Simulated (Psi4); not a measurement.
# wB97X-V/6-31G(d) (spherical functions) run of C5H10O2 (SMILES CC1OCCCO1)

What is the energy change on altering one bond length of C5H10O2 at wB97X-V/6-31G* (spherical functions)? 

The calculation is run with Psi4 1.11.

1 further run of the same task is left out (it didn't finish).

## 1. The structure to begin with

C5H10O2: 17 atoms, total charge 0, spin state singlet. SMILES: `CC1OCCCO1`. The shape is that of a PBE0-D4/def2-TZVP optimisation. This is one conformer, not always the lowest.

Some bond lengths: C1–C2 1.501 Å, C2–O3 1.401 Å, O3–C4 1.412 Å, C4–C5 1.517 Å, C5–C6 1.517 Å, C2–O7 1.401 Å, C6–O7 1.412 Å, C1–H8 1.090 Å, C1–H9 1.091 Å, C1–H10 1.090 Å, C2–H11 1.108 Å, C4–H12 1.091 Å, C4–H13 1.102 Å, C5–H14 1.093 Å, C5–H15 1.094 Å, C6–H16 1.102 Å. Some angles: C1–C2–O3 108.5°, C1–C2–O7 108.5°, O3–C2–O7 111.9°, C2–O3–C4 111.5°, O3–C4–C5 110.5°, C4–C5–C6 108.4°, C5–C6–O7 110.5°, C2–O7–C6 111.5°, C1–C2–H11 111.5°, O3–C2–H11 108.2°.

## 2. The energy at wB97X-V/6-31G(d) (spherical functions)

job.dat reads:

```
memory 2200 MB

molecule geom {
  0 1
  C
  C 1 1.500615
  O 2 1.401245 1 108.54159
  C 3 1.412415 2 111.54368 1 179.55019
  C 4 1.516713 3 110.45106 2 57.00486
  C 5 1.516719 4 108.43078 3 -52.60034
  O 2 1.401243 3 111.86127 4 -60.71749
  H 1 1.090118 2 109.9772 7 58.87044
  H 1 1.090832 8 109.0916 2 119.91386
  H 1 1.090132 8 109.34365 9 119.23057
  H 2 1.107983 7 108.20571 6 -58.38174
  H 4 1.090998 3 106.67606 2 179.04481
  H 4 1.102185 12 108.03031 3 -117.68346
  H 5 1.09335 4 109.51336 12 -51.95393
  H 5 1.093994 14 108.27192 6 120.60973
  H 6 1.10218 7 109.53514 2 64.26767
  H 6 1.090999 16 108.0297 7 -115.83029
  symmetry c1
  no_reorient
  no_com
}

set basis 6-31G*
set puream true
set e_convergence 1e-09
set d_convergence 1e-08
set scf_type pk
set dft_radial_points 99
set dft_spherical_points 590

e_tot, wfn = energy('wb97x-v', return_wfn=True)
```

The run is started by

```console
$ psi4 -i job.dat -o job.out -n 1
```

job.out:

```text
[...]
  Running in c1 symmetry.
[...]
  Nuclear repulsion =  342.935335002571378
[...]
  Multiplicity = 1
[...]
  Nalpha       = 28
  Nbeta        = 28
[...]
    Number of basis functions: 118
[...]
   @RKS iter   1:  -346.70030246039039   -4.38459e-01   5.19641e-03 DIIS/ADIIS
[...]
   @RKS iter  11:  -346.88685081564427   -1.39835e-11   5.73145e-09 DIIS
[...]
    Orbital Energies [Eh]
    ---------------------
    Doubly Occupied:
       1A    -19.227746     2A    -19.227726     3A    -10.366732
       4A    -10.321664     5A    -10.321657     6A    -10.273453
       7A    -10.257066     8A     -1.208013     9A     -1.133802
      10A     -0.936276    11A     -0.858685    12A     -0.802822
      13A     -0.750862    14A     -0.700203    15A     -0.611191
      16A     -0.610929    17A     -0.598674    18A     -0.559835
      19A     -0.552774    20A     -0.506088    21A     -0.500498
      22A     -0.484431    23A     -0.481540    24A     -0.454166
      25A     -0.421349    26A     -0.416929    27A     -0.365919
      28A     -0.357918
[...]
  @RKS Final Energy:  -346.88685081564427
   => Energetics <=
    Nuclear Repulsion Energy =            342.9353350025713780
    One-Electron Energy =               -1150.9632293454442333
    Two-Electron Energy =                 494.1899249428183225
    DFT Exchange-Correlation Energy =     -33.2620988734610705
    Empirical Dispersion Energy =           0.0000000000000000
    VV10 Nonlocal Energy =                  0.2132174578713593
    Total Energy =                       -346.8868508156442658
[...]
 Multipole Moments:
 ------------------------------------------------------------------------------------
     Multipole            Electronic (a.u.)      Nuclear  (a.u.)        Total (a.u.)
 ------------------------------------------------------------------------------------
 L = 1.  Multiply by 2.5417464519 to convert [e a0] to [Debye]
 Dipole X            :         -0.8288269            1.0360386            0.2072118
 Dipole Y            :         -0.4614398            0.5768122            0.1153724
 Dipole Z            :         -0.6815853            1.3367171            0.6551319
 Magnitude           :                                                    0.6967390
[...]
```

Run time: 8.4 min. Hardware: 1 thread of AMD EPYC 7B13 (Zen 3), shared host; peak memory 0.97 GiB.

## 3. The distorted shape at the same level

job.py reads:

```python
import psi4

psi4.set_memory('2200 MB')
psi4.set_num_threads(1)
psi4.set_output_file('run.log', False)

mol = psi4.geometry("""
C      2.540860     0.227560    -0.711346
C      1.112890    -0.233330    -0.693286
O      0.374250     0.569960    -1.572276
C     -0.983410     0.182560    -1.612246
C     -1.589180     0.229990    -0.222566
C     -0.708760    -0.577260     0.712124
O      0.633350    -0.146840     0.620504
H      3.140180    -0.390490    -0.042626
H      2.589840     1.265050    -0.377986
H      2.941660     0.158740    -1.722786
H      1.021380    -1.286020    -1.026596
H     -1.483530     0.864900    -2.301136
H     -1.063810    -0.836910    -2.023376
H     -1.632960     1.266850     0.121554
H     -2.606950    -0.171070    -0.233406
H     -0.770750    -1.647690     0.456904
H     -1.151860    -0.403380     2.277870
symmetry c1
no_reorient
no_com
""")

options = {'basis': '6-31G*', 'puream': True, 'e_convergence': 1e-09, 'd_convergence': 1e-08, 'scf_type': 'pk', 'dft_radial_points': 99, 'dft_spherical_points': 590}
psi4.set_options(options)

e, wfn = psi4.energy("wb97x-v", return_wfn=True)
print(f'wb97x-v energy: {e:.10f} Eh')
```

The run is started by

```console
$ python job.py
```

run.log:

```text
[...]
  Running in c1 symmetry.
[...]
  Nuclear repulsion =  340.719483532466995
[...]
  Multiplicity = 1
[...]
  Nalpha       = 28
  Nbeta        = 28
[...]
    Number of basis functions: 118
[...]
   @RKS iter   1:  -346.61227017681824   -5.84587e-01   5.27814e-03 ADIIS/DIIS
[...]
   @RKS iter  12:  -346.81097118652940   -1.18234e-11   7.50164e-09 DIIS
[...]
    Orbital Energies [Eh]
    ---------------------
    Doubly Occupied:
       1A    -19.237398     2A    -19.233892     3A    -10.374459
       4A    -10.368937     5A    -10.328744     6A    -10.280403
       7A    -10.261513     8A     -1.215590     9A     -1.140843
      10A     -0.939789    11A     -0.863978    12A     -0.796276
      13A     -0.750806    14A     -0.705501    15A     -0.617529
      16A     -0.607092    17A     -0.603509    18A     -0.562316
      19A     -0.543378    20A     -0.508370    21A     -0.499354
      22A     -0.488021    23A     -0.471986    24A     -0.453852
      25A     -0.427881    26A     -0.399928    27A     -0.371066
      28A     -0.357400
[...]
  @RKS Final Energy:  -346.81097118652940
   => Energetics <=
    Nuclear Repulsion Energy =            340.7194835324669953
    One-Electron Energy =               -1146.2464400700146143
    Two-Electron Energy =                 491.6570673892482546
    DFT Exchange-Correlation Energy =     -33.1541372839796935
    Empirical Dispersion Energy =           0.0000000000000000
    VV10 Nonlocal Energy =                  0.2130552457497067
    Total Energy =                       -346.8109711865294003
[...]
 Multipole Moments:
 ------------------------------------------------------------------------------------
     Multipole            Electronic (a.u.)      Nuclear  (a.u.)        Total (a.u.)
 ------------------------------------------------------------------------------------
 L = 1.  Multiply by 2.5417464519 to convert [e a0] to [Debye]
 Dipole X            :        -21.7635254           21.3130871           -0.4504383
 Dipole Y            :         -2.6246010            2.2337697           -0.3908314
 Dipole Z            :         51.8692738          -52.2503227           -0.3810489
 Magnitude           :                                                    0.7077020
[...]
```

The script printed:

```text
wb97x-v energy: -346.8109711865 Eh
```

Run time: 9.1 min. Hardware: 1 thread of AMD EPYC 7B13 (Zen 3), shared host; peak memory 0.97 GiB.

## 4. Results

At wB97X-V/6-31G* (spherical functions):

```
                                                          quantity          value
                                         first shape: total energy  -346.88685 Eh
                                        first shape: dipole moment         1.77 D
                                          first shape: HOMO energy       -9.74 eV
                                          first shape: LUMO energy        5.10 eV
                                        first shape: HOMO–LUMO gap       14.84 eV
                                     distorted shape: total energy  -346.81097 Eh
                                    distorted shape: dipole moment         1.80 D
                                      distorted shape: HOMO energy       -9.73 eV
                                      distorted shape: LUMO energy        2.54 eV
                                    distorted shape: HOMO–LUMO gap       12.27 eV
energy change with the C6–H17 bond stretched from 1.091 to 1.637 Å       2.065 eV
```

What this shows: With the C6–H17 bond stretched from 1.091 to 1.637 Å the energy rises by 2.06 eV (199 kJ/mol). The first shape isn't relaxed at this level, so the change isn't measured from a minimum. 
